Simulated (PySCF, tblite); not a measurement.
# C₅H₁₀O₂: deprotonation, part 3 of 3

tblite 0.8.0 and PySCF 2.14.0. Atoms count from 0. The steps go on from the part before.

### 13 Vibrational analysis with GFN2-xTB

What the job is given:

```
{"job": {"kind": "ir", "xc": "GFN2-xTB", "basis": "xTB"}, "charge": -1, "multiplicity": 1}
C      2.770722     0.225268     0.063212
C      1.397911    -0.316950     0.521298
O      1.342425    -1.260732     1.317523
O      0.456173     0.362476    -0.035935
C     -0.984180     0.347987     0.242921
C     -1.601372     0.951716    -1.020646
C     -1.505348    -1.068628     0.438667
H      2.818223     0.251325    -1.024443
H      3.560022    -0.414219     0.450457
H      2.907890     1.239124     0.437504
H     -2.666023     1.124127    -0.849180
H     -1.508963     0.318737    -1.925080
H     -1.132970     1.912416    -1.243055
H     -2.569463    -1.022661     0.686491
H     -0.979282    -1.552177     1.258474
H     -1.399389    -1.714507    -0.455957
```

Standard output:

```text
mode    cm-1     km/mol
  1     -46.3      0.05
  2      64.5      5.04
  3     132.1      3.48
  4     172.3      3.70
  5     187.3      0.58
  6     224.2      2.68
  7     318.1      1.82
  8     348.0      7.66
  9     394.1     14.25
 10     427.0     21.28
 11     536.8     12.01
 12     607.9     34.76
 13     742.2     58.75
 14     884.5     30.08
 15     911.0     81.39
 16     940.7     21.59
 17     972.0     23.60
 18     983.0      5.84
 19    1018.4      9.25
 20    1051.6     32.00
 21    1138.8     21.24
 22    1158.3     20.88
 23    1220.7     57.15
 24    1347.2      1.30
 25    1375.9     16.76
 26    1392.8     30.27
 27    1482.4      0.47
 28    1485.9      4.89
 29    1504.5      4.19
 30    1516.2     14.86
 31    1517.1      3.04
 32    1521.5      2.49
 33    1704.1    698.31
 34    2713.8     37.74
 35    2726.7    491.64
 36    2947.0     75.27
 37    2965.6    198.64
 38    2973.8    123.02
 39    2990.3     64.52
 40    3001.4     50.90
 41    3032.5     16.39
 42    3033.0     67.79
ZPE 333.227  H(298)-E 359.571  G(298)-E 246.442 kJ/mol  S 379.44 J/(mol K)
```

Which atoms move in the most intense modes:

| cm⁻¹ | km/mol | atoms |
| --- | --- | --- |
| 911 | 81.4 | C0 14 %, O2 13 %, O3 13 %, C1 11 % |
| 1704 | 698.3 | C1 67 %, O2 25 % |
| 2727 | 491.6 | H15 49 %, H11 44 % |
| 2947 | 75.3 | H13 86 % |
| 2966 | 198.6 | H10 55 %, H12 31 % |
| 2974 | 123.0 | H12 62 %, H10 32 % |
| 2990 | 64.5 | H9 73 %, H7 19 % |
| 3033 | 67.8 | H8 85 % |

### 14 Optimising the geometry at PBE0-D3(BJ)/ma-def2-SVP

This step treats C₅H₉O₂−, `CC(=O)O[C-](C)C`.

The job, as its differences from that of step 13:

```diff
@@ -1,2 +1,2 @@
-{"job": {"kind": "ir", "xc": "GFN2-xTB", "basis": "xTB"}, "charge": -1, "multiplicity": 1}
+{"job": {"xc": "PBE0", "basis": "ma-def2-SVP", "d3": "d3bj", "grid": 1, "kind": "geom"}, "charge": -1, "multiplicity": 1}
 C      2.770722     0.225268     0.063212
```

Standard output:

```text
step   0  E = -345.73574943  max force = 0.025638
step   1  E = -345.73961463  max force = 0.006568
step   2  E = -345.73997470  max force = 0.005024
step   3  E = -345.74025783  max force = 0.003870
step   4  E = -345.74042138  max force = 0.003501
step   5  E = -345.74048763  max force = 0.001442
step   6  E = -345.74051716  max force = 0.000682
step   7  E = -345.74053276  max force = 0.000573
step   8  E = -345.74054909  max force = 0.000871
step   9  E = -345.74057456  max force = 0.001340
step  10  E = -345.74063429  max force = 0.002597
step  11  E = -345.74073868  max force = 0.003427
step  12  E = -345.74090572  max force = 0.002160
step  13  E = -345.74110811  max force = 0.002162
step  14  E = -345.74113920  max force = 0.001860
step  15  E = -345.74116290  max force = 0.000891
step  16  E = -345.74116537  max force = 0.000400
optimisation converged
```

Run time: 3.3 min. Hardware: 1 thread of Arm Neoverse V1, shared host; peak memory 0.68 GiB.

The steps of the relaxation:

| step | energy from step 0 (eV) | largest force component (eV/Å) |
| --- | --- | --- |
| 0 | 0.0000 | 1.3184 |
| 1 | -0.1052 | 0.3377 |
| 2 | -0.1150 | 0.2583 |
| 3 | -0.1227 | 0.1990 |
| 4 | -0.1271 | 0.1800 |
| 5 | -0.1289 | 0.0742 |
| 6 | -0.1297 | 0.0351 |
| 7 | -0.1302 | 0.0295 |
| 8 | -0.1306 | 0.0448 |
| 9 | -0.1313 | 0.0689 |
| 10 | -0.1329 | 0.1335 |
| 11 | -0.1358 | 0.1762 |
| 12 | -0.1403 | 0.1111 |
| 13 | -0.1458 | 0.1112 |
| 14 | -0.1467 | 0.0956 |
| 15 | -0.1473 | 0.0458 |
| 16 | -0.1474 | 0.0206 |

Distances of close pairs at the start and the end, largest changes first:

| bond | before (Å) | after (Å) | change (Å) |
| --- | --- | --- | --- |
| C0–C1 | 1.545 | 1.517 | -0.029 |
| C4–C5 | 1.530 | 1.503 | -0.027 |
| C5–H11 | 1.108 | 1.132 | +0.025 |
| C6–H15 | 1.108 | 1.131 | +0.023 |
| C4–C6 | 1.522 | 1.503 | -0.019 |
| C1–O3 | 1.288 | 1.304 | +0.016 |
| C0–H9 | 1.089 | 1.104 | +0.014 |
| C0–H8 | 1.087 | 1.100 | +0.013 |

The end geometry stands in the next job.

| at the end point | value |
| --- | --- |
| point group (found at 0.08 Å tolerance) | C1 |
| rotational constants (GHz, main isotopes) | 4.933, 1.790, 1.404 |

### 15 Single point (C5H9O2−, CC(=O)O[C-](C)C, multiplicity 1): wB97X-D3(BJ)/ma-def2-TZVP

Geometry: PBE0-D3(BJ)/ma-def2-SVP.

What the job is given:

```
{"job": {"kind": "sp", "xc": "wB97X", "basis": "ma-def2-TZVP", "d3": "d3bj", "grid": 2}, "charge": -1, "multiplicity": 1}
C      2.755649     0.198089     0.152910
C      1.362373    -0.136480     0.650377
O      1.194697    -0.730244     1.707438
O      0.440970     0.334675    -0.142484
C     -0.992800     0.330707     0.149148
C     -1.600912     0.889268    -1.106892
C     -1.455621    -1.080871     0.376600
H      2.737118     0.659146    -0.843573
H      3.373759    -0.712136     0.131280
H      3.227461     0.895425     0.866679
H     -2.692067     0.990052    -0.980130
H     -1.440135     0.243422    -2.023102
H     -1.210281     1.891585    -1.352461
H     -2.555582    -1.086256     0.465886
H     -1.037644    -1.527126     1.291539
H     -1.200236    -1.775467    -0.479246
```

Standard output:

```text
coarse grid: 13184 points
cycle   1  E = -346.4369042439  dE =  1.041e+00  |g| = 9.791e-01  |ddm| = 2.992e+00
cycle   2  E = -346.3854510447  dE =  5.145e-02  |g| = 1.228e+00  |ddm| = 3.144e+01
cycle   3  E = -346.6419161197  dE = -2.565e-01  |g| = 9.359e-02  |ddm| = 2.242e+01
cycle   4  E = -346.6432347744  dE = -1.319e-03  |g| = 6.974e-02  |ddm| = 1.412e+00
cycle   5  E = -346.6441709484  dE = -9.362e-04  |g| = 1.779e-02  |ddm| = 4.280e-01
cycle   6  E = -346.6442757031  dE = -1.048e-04  |g| = 5.511e-03  |ddm| = 2.413e-01
cycle   7  E = -346.6442985046  dE = -2.280e-05  |g| = 1.774e-03  |ddm| = 3.038e-01
cycle   8  E = -346.6443038286  dE = -5.324e-06  |g| = 7.642e-04  |ddm| = 3.445e-01
final grid: 126808 points
cycle   9  E = -346.6343552621  dE = -5.826e-05  |g| = 6.109e-03  |ddm| = 3.194e-01
cycle  10  E = -346.6343551171  dE =  1.449e-07  |g| = 6.352e-03  |ddm| = 4.450e-02
cycle  11  E = -346.6343615527  dE = -6.436e-06  |g| = 4.803e-04  |ddm| = 2.964e-02
cycle  12  E = -346.6343616226  dE = -6.997e-08  |g| = 2.303e-04  |ddm| = 2.468e-02
cycle  13  E = -346.6343616439  dE = -2.123e-08  |g| = 7.327e-05  |ddm| = 3.325e-03
cycle  14  E = -346.6343616493  dE = -5.495e-09  |g| = 3.389e-05  |ddm| = 5.486e-03
converged SCF energy = -346.6343616493
```

Run time: 26 s. Hardware: 1 thread of Arm Neoverse V1, shared host; peak memory 1.2 GiB.

### 16 Single point (C₅H₉O₂ radical): wB97X-D3(BJ)/ma-def2-TZVP

Geometry: PBE0-D3(BJ)/ma-def2-SVP, that of another charge or spin state.

The job, as its differences from that of step 15:

```diff
@@ -1,2 +1,2 @@
-{"job": {"kind": "sp", "xc": "wB97X", "basis": "ma-def2-TZVP", "d3": "d3bj", "grid": 2}, "charge": -1, "multiplicity": 1}
+{"job": {"kind": "sp", "xc": "wB97X", "basis": "ma-def2-TZVP", "d3": "d3bj", "grid": 2}, "charge": 0, "multiplicity": 2}
 C      2.755649     0.198089     0.152910
```

Standard output:

```text
final grid: 126808 points
cycle   1  E = -346.5688079394  dE = -3.277e-02  |g| = 2.669e-01  |ddm| = 4.828e+00
cycle   2  E = -346.5809479877  dE = -1.214e-02  |g| = 2.186e-01  |ddm| = 4.230e-01
cycle   3  E = -346.6035022652  dE = -2.255e-02  |g| = 3.100e-02  |ddm| = 2.619e-01
cycle   4  E = -346.6038884972  dE = -3.862e-04  |g| = 1.220e-02  |ddm| = 3.792e-02
cycle   5  E = -346.6040303703  dE = -1.419e-04  |g| = 4.962e-03  |ddm| = 3.041e-02
cycle   6  E = -346.6040561858  dE = -2.582e-05  |g| = 1.221e-03  |ddm| = 1.140e-02
cycle   7  E = -346.6040591692  dE = -2.983e-06  |g| = 4.535e-04  |ddm| = 5.560e-03
cycle   8  E = -346.6040593771  dE = -2.079e-07  |g| = 2.494e-04  |ddm| = 1.646e-03
cycle   9  E = -346.6040594333  dE = -5.617e-08  |g| = 8.365e-05  |ddm| = 5.920e-04
cycle  10  E = -346.6040594444  dE = -1.110e-08  |g| = 3.437e-05  |ddm| = 1.939e-04
cycle  11  E = -346.6040594470  dE = -2.605e-09  |g| = 1.729e-05  |ddm| = 1.437e-04
converged SCF energy = -346.6040594470
```

Wall time 46 s (1 thread of Arm Neoverse V1, shared host); peak memory 1.6 GiB.

### 17 Single point (C5H9O2−, CC(=O)O[C-](C)C, multiplicity 1): wB97X-D3(BJ)/ma-def2-TZVP in water

Geometry: PBE0-D3(BJ)/ma-def2-SVP.

The job, as its differences from that of step 16:

```diff
@@ -1,2 +1,2 @@
-{"job": {"kind": "sp", "xc": "wB97X", "basis": "ma-def2-TZVP", "d3": "d3bj", "grid": 2}, "charge": 0, "multiplicity": 2}
+{"job": {"kind": "sp", "xc": "wB97X", "basis": "ma-def2-TZVP", "d3": "d3bj", "grid": 2, "solvent": "water"}, "charge": -1, "multiplicity": 1}
 C      2.755649     0.198089     0.152910
```

Standard output:

```text
final grid: 126808 points
cycle   1  E = -346.7282730343  dE = -5.489e-03  |g| = 4.954e-02  |ddm| = 8.490e+00
cycle   2  E = -346.7291099267  dE = -8.369e-04  |g| = 4.170e-02  |ddm| = 1.467e+00
cycle   3  E = -346.7295525985  dE = -4.427e-04  |g| = 9.843e-03  |ddm| = 3.589e-01
cycle   4  E = -346.7296651169  dE = -1.125e-04  |g| = 5.459e-03  |ddm| = 5.477e-01
cycle   5  E = -346.7296888186  dE = -2.370e-05  |g| = 2.171e-03  |ddm| = 2.368e-01
cycle   6  E = -346.7296928829  dE = -4.064e-06  |g| = 1.017e-03  |ddm| = 6.098e-02
cycle   7  E = -346.7296939659  dE = -1.083e-06  |g| = 4.282e-04  |ddm| = 2.264e-02
cycle   8  E = -346.7296941146  dE = -1.487e-07  |g| = 1.895e-04  |ddm| = 3.899e-03
cycle   9  E = -346.7296941357  dE = -2.104e-08  |g| = 4.397e-05  |ddm| = 1.150e-03
cycle  10  E = -346.7296941383  dE = -2.639e-09  |g| = 1.915e-05  |ddm| = 9.496e-04
converged SCF energy = -346.7296941383
```

Run time: 25 s. Hardware: 1 thread of Arm Neoverse V1, shared host; peak memory 1.6 GiB.

### 18 Deprotonation: wB97X-D3(BJ)/ma-def2-TZVP

This step combines the energies above: geometries from PBE0-D3(BJ)/ma-def2-SVP, zero-point and thermal terms from GFN2-xTB.

What the job is given:

```
{"job": {"kind": "ac", "geom": {"xc": "PBE0", "basis": "ma-def2-SVP", "d3": "d3bj", "grid": 1}, "level": {"xc": "wB97X", "basis": "ma-def2-TZVP", "d3": "d3bj", "solvents": ["water"]}}, "charge": 0, "multiplicity": 1}
C      2.784076     0.069240     0.061449
C      1.402530     0.012251     0.644889
O      1.160450    -0.131282     1.817778
O      0.462711     0.175902    -0.292906
C     -0.914833     0.190362     0.125688
C     -1.663190     1.021801    -0.892709
C     -1.427934    -1.231472     0.242360
H      2.793922    -0.243309    -0.989917
H      3.460024    -0.552143     0.661326
H      3.140949     1.109763     0.114424
H     -0.951521     0.671642     1.116358
H     -2.724731     1.095847    -0.614042
H     -1.599738     0.565898    -1.892733
H     -1.249521     2.039030    -0.949278
H     -2.482971    -1.227242     0.555007
H     -0.854303    -1.794178     0.991857
H     -1.356762    -1.749460    -0.726617
```

Output (the driver's rows laid out field by field):

```text
deprotonation site by site, wB97X-D3(BJ)/ma-def2-TZVP // PBE0-D3(BJ)/ma-def2-SVP

row 1
  formula                 C5H9O2
  charge                  -1
  multiplicity            1
  smiles                  C=C([O-])OC(C)C
  kept                    yes
  pieces                  1
  point_group             C1
  atom                    0
  element                 C
  electronic              1605.44
  enthalpy                1573.13
  free_energy             1545.28
  solution                water 1313.45
  share_gas               1.0
  share_solution          water 1.0

row 2
  formula                 C5H9O2
  charge                  -1
  multiplicity            1
  smiles                  CC(=O)O[C-](C)C
  kept                    yes
  pieces                  1
  point_group             C1
  atom                    4
  element                 C
  faults                  imaginary_mode
  electronic              1739.14
  enthalpy                1703.76
  free_energy             1672.59
  solution                water 1445.12
  vertical_detachment_ev  0.825
  share_gas               4.969e-23
  share_solution          water 8.559e-24
```

It took 11 min on 1 thread of Arm Neoverse V1, shared host; peak memory 1.6 GiB.

Energy needed to remove a proton (kJ/mol, gas phase, 298 K for the thermal columns):

| site | product | electronic | enthalpy | free energy |
| --- | --- | --- | --- | --- |
| C0 | C=C([O-])OC(C)C | 1605.4 | 1573.1 | 1545.3 |
| C4 | CC(=O)O[C-](C)C | 1739.1 | 1703.8 | 1672.6 |

Free energies in a continuum (kJ/mol, same sign; the bare proton is left unsolvated, so these are no solution acidities or basicities): water: C0 1313.5, C4 1445.1.

The driver flags rows whose values are rough: an imaginary mode (C4).

### 19 Summary of results

The summary covers parts 1 to 3.

```
                                           quantity                  value
          strongest single infrared mode (GFN2-xTB)  1778 cm⁻¹, 470 km/mol
                       zero-point energy (GFN2-xTB)          89.6 kcal/mol
                                        point group                     C1
               rotational constants (main isotopes)   4.78, 1.69, 1.47 GHz
ΔH of deprotonation, C0 (wB97X-D3(BJ)/ma-def2-TZVP)          1573.1 kJ/mol
ΔH of deprotonation, C4 (wB97X-D3(BJ)/ma-def2-TZVP)          1703.8 kJ/mol
```

What this shows: Unscaled tight-binding wavenumbers are off by several per cent, some by more. Its intensities can rank the bands wrongly. Relaxing lowered the energy by 0.059 eV in 8 steps; the close pair that moved most is C6–H14, from 1.086 to 1.100 Å (PBE0/ma-def2-SVP). No frequency check was run at this level, so the end point may be a saddle. At wB97X-D3(BJ)/ma-def2-TZVP the ΔH of deprotonation runs from 1573.1 kJ/mol (C0) to 1703.8 kJ/mol (C4). The driver flags rows whose values are rough: an imaginary mode (C4).
